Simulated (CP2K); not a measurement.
# CH5AlO2Si2 (SMILES O=C[SiH]1O[SiH2][AlH]1): MNDOD

What is the energy difference between two shapes of CH5AlO2Si2 at MNDOD? 

Program for the calculation: CP2K 2026.2.

2 further runs of the same task are left out: 2 set aside as unsound or not needed.

**1. Starting point**

CH5AlO2Si2: 11 atoms, total charge 0, spin state singlet. As SMILES, `O=C[SiH]1O[SiH2][AlH]1`. The shape comes from a force field and isn't a relaxed structure. This is one conformer, not always the lowest.

Bond lengths: O1–C2 1.286 Å, C2–Si3 1.836 Å, Si3–O4 1.652 Å, O4–Si5 1.716 Å, Si3–Al6 2.353 Å, Si5–Al6 2.330 Å, C2–H7 1.053 Å, Si3–H8 1.528 Å, Si5–H9 1.489 Å, Si5–H10 1.474 Å, Al6–H11 1.624 Å. Some angles: O1–C2–Si3 120.4°, C2–Si3–O4 113.7°, C2–Si3–Al6 111.6°, O4–Si3–Al6 95.0°, Si3–O4–Si5 102.5°, O4–Si5–Al6 94.1°, Si3–Al6–Si5 68.3°, O1–C2–H7 120.5°, Si3–C2–H7 119.0°, C2–Si3–H8 112.9°.

**2. A single-point energy at MNDOD**

File gas.inp:

```
&FORCE_EVAL
  METHOD QS
  &DFT
    CHARGE 0
    MULTIPLICITY 1
    &QS
      METHOD MNDOD
      EPS_DEFAULT 1.0E-10
      &SE
        &COULOMB
          CUTOFF [angstrom] 50
          RC_RANGE [angstrom] 0
        &END COULOMB
        &EXCHANGE
          CUTOFF [angstrom] 50
          RC_RANGE [angstrom] 0
        &END EXCHANGE
      &END SE
    &END QS
    &POISSON
      PERIODIC NONE
      POISSON_SOLVER ANALYTIC
    &END POISSON
    &SCF
      SCF_GUESS ATOMIC
      EPS_SCF 1.0E-06
      MAX_SCF 40
      &OT ON
        MINIMIZER CG
        PRECONDITIONER FULL_SINGLE_INVERSE
      &END OT
      &OUTER_SCF
        EPS_SCF 1.0E-06
        MAX_SCF 10
      &END OUTER_SCF
    &END SCF
    &PRINT
      &MOMENTS
        PERIODIC F
        REFERENCE COM
        MAX_MOMENT 1
      &END MOMENTS
      &MO_CUBES
        NLUMO 1
        NHOMO -1
        WRITE_CUBE F
      &END MO_CUBES
      &HIRSHFELD OFF
      &END HIRSHFELD
    &END PRINT
  &END DFT
  &SUBSYS
    &CELL
      ABC [angstrom] 14.1 16.1 14.4
      PERIODIC NONE
    &END CELL
    &COORD
      O      0.855400    -2.954700    -0.431500
      C      0.058700    -2.004500    -0.772600
      Si     0.620500    -0.256900    -0.724000
      O     -0.544100     0.828200    -1.167000
      Si    -0.832700     1.682100     0.293100
      Al     0.805800     0.531200     1.484900
      H     -0.923600    -2.217200    -1.087900
      H      1.893200    -0.018600    -1.534500
      H     -2.180000     1.498200     0.898700
      H     -0.489800     3.109100     0.154800
      H      0.802000    -0.253700     2.906600
    &END COORD
    &TOPOLOGY
      &CENTER_COORDINATES
      &END CENTER_COORDINATES
    &END TOPOLOGY
  &END SUBSYS
&END FORCE_EVAL

&GLOBAL
  PROJECT_NAME gas
  RUN_TYPE ENERGY
  PRINT_LEVEL MEDIUM
&END GLOBAL
```

Launch:

```bash
$ OMP_NUM_THREADS=1 cp2k.psmp -i gas.inp -o gas.out
```

The log of the run:

```text
CP2K| version string:                                       CP2K version 2026.2
[...]
 GLOBAL| Method name                                                        CP2K
[...]
 GLOBAL| Run type                                                         ENERGY
[...]
                             - Atoms:                                         11
[...]
                             - Spherical basis functions:                     44
[...]
 Number of electrons:                                                         32
[...]
     1 OT CG       0.80E-01    0.0     0.22514634       -31.9653121203 -3.20E+01
[...]
    18 OT CG       0.24E+00    0.0     0.00000068       -39.0982708787 -1.00E-10
  *** SCF run converged in    18 steps ***
  Core-core repulsion energy [eV]:                           2224.52903142929517
  Core Hamiltonian energy [eV]:                             -1706.58262119583969
  Two-electron integral energy [eV]:                        -3163.72893448539890
  Electronic energy [eV]:                                   -3288.44708843853914
  Total energy [eV]:                                        -1063.91805700924397
  Atomic reference energy [eV]:                              1061.57260911133335
  Heat of formation [kcal/mol]:                               -54.08731772232476
[...]
 SE_DIPOLE| Moment [Debye]         -0.14657778      -2.42245675      -0.61519757
 SE_DIPOLE| Derivative [a.u.]       0.00000000       0.00000000       0.00000000
 *** WARNING in qs_scf_post_se.F:140 :: Printing of MO cube files not ***
 *** implemented for Semi-Empirical method.                           ***
 ENERGY| Total FORCE_EVAL ( QS ) energy [hartree]            -39.098270878748572
[...]
```

Run time: 0.68 s. Hardware: 1 thread of Arm Neoverse V2, shared host.

**3. The distorted shape at the same level**

File run.inp:

```
&GLOBAL
    PROJECT_NAME run
    RUN_TYPE ENERGY
    PRINT_LEVEL MEDIUM
&END GLOBAL

&FORCE_EVAL
    METHOD Quickstep
    &DFT
        ! Quickstep
        &QS
            METHOD MNDOD
            EPS_DEFAULT 1.0E-10
            &SE
                &COULOMB
                    CUTOFF [angstrom] 50
                    RC_RANGE [angstrom] 0
                &END COULOMB
                &EXCHANGE
                    CUTOFF [angstrom] 50
                    RC_RANGE [angstrom] 0
                &END EXCHANGE
            &END SE
        &END QS
        &POISSON
            PERIODIC NONE
            POISSON_SOLVER ANALYTIC
        &END POISSON
        &SCF
            SCF_GUESS ATOMIC
            EPS_SCF 1.0E-06
            MAX_SCF 40
            &OT
                MINIMIZER CG
                PRECONDITIONER FULL_SINGLE_INVERSE
            &END OT
            &OUTER_SCF
                EPS_SCF 1.0E-06
                MAX_SCF 10
            &END OUTER_SCF
        &END SCF
        ! extra output
        &PRINT
            &MOMENTS
                PERIODIC F
                REFERENCE COM
                MAX_MOMENT 1
            &END MOMENTS
            &MO_CUBES
                NLUMO 1
                NHOMO -1
                WRITE_CUBE F
            &END MO_CUBES
            &HIRSHFELD OFF
            &END HIRSHFELD
        &END PRINT
    &END DFT
    &SUBSYS
        ! box in angstrom
        &CELL
            ABC 14.1 16.1 14.5
            PERIODIC NONE
        &END CELL
        &COORD
            O      0.856220    -2.978844    -0.436831
            C      0.091457    -1.994766    -0.771979
            Si     0.605306    -0.256867    -0.705672
            O     -0.576456     0.816996    -1.200656
            Si    -0.846358     1.695280     0.291646
            Al     0.825635     0.518758     1.458845
            H     -0.935739    -2.207067    -1.080877
            H      1.920605    -0.005108    -1.543595
            H     -2.203464     1.503704     0.890080
            H     -0.476597     3.149362     0.169078
            H      0.815163    -0.275293     2.917366
        &END COORD
        &TOPOLOGY
            &CENTER_COORDINATES
            &END CENTER_COORDINATES
        &END TOPOLOGY
    &END SUBSYS
&END FORCE_EVAL
```

Launch:

```bash
$ OMP_NUM_THREADS=1 cp2k.psmp run.inp > run.out
```

The log of the run:

```text
CP2K| version string:                                       CP2K version 2026.2
[...]
 GLOBAL| Method name                                                        CP2K
[...]
 GLOBAL| Run type                                                         ENERGY
[...]
                             - Atoms:                                         11
[...]
                             - Spherical basis functions:                     44
[...]
 Number of electrons:                                                         32
[...]
     1 OT CG       0.80E-01    0.0     0.22425434       -32.0492643489 -3.20E+01
[...]
    18 OT CG       0.25E+00    0.0     0.00000086       -39.0937862242 -1.36E-10
  *** SCF run converged in    18 steps ***
  Core-core repulsion energy [eV]:                           2211.43340445592867
  Core Hamiltonian energy [eV]:                             -1704.75479479167802
  Two-electron integral energy [eV]:                        -3140.94926603553131
  Electronic energy [eV]:                                   -3275.22942780944368
  Total energy [eV]:                                        -1063.79602335351501
  Atomic reference energy [eV]:                              1061.57260911133335
  Heat of formation [kcal/mol]:                               -51.27315454432002
[...]
 SE_DIPOLE| Moment [Debye]         -0.21440563      -2.52667310      -0.80804273
 SE_DIPOLE| Derivative [a.u.]       0.00000000       0.00000000       0.00000000
 *** WARNING in qs_scf_post_se.F:140 :: Printing of MO cube files not ***
 *** implemented for Semi-Empirical method.                           ***
 ENERGY| Total FORCE_EVAL ( QS ) energy [hartree]            -39.093786224224118
[...]
```

Run time: 0.68 s. Hardware: 1 thread of Arm Neoverse V2, shared host.

**4. Summary of results**

Level: MNDOD.

```
                              quantity           value
             first shape: total energy    -39.09827 Eh
            first shape: dipole moment          2.50 D
        first shape: heat of formation  -54.1 kcal/mol
         distorted shape: total energy    -39.09379 Eh
        distorted shape: dipole moment          2.66 D
    distorted shape: heat of formation  -51.3 kcal/mol
energy change with the atoms displaced        0.122 eV
```

**Reading.** With the atoms displaced the energy rises by 0.12 eV (2.8 kcal/mol). The first shape isn't relaxed at this level, so the change isn't measured from a minimum.
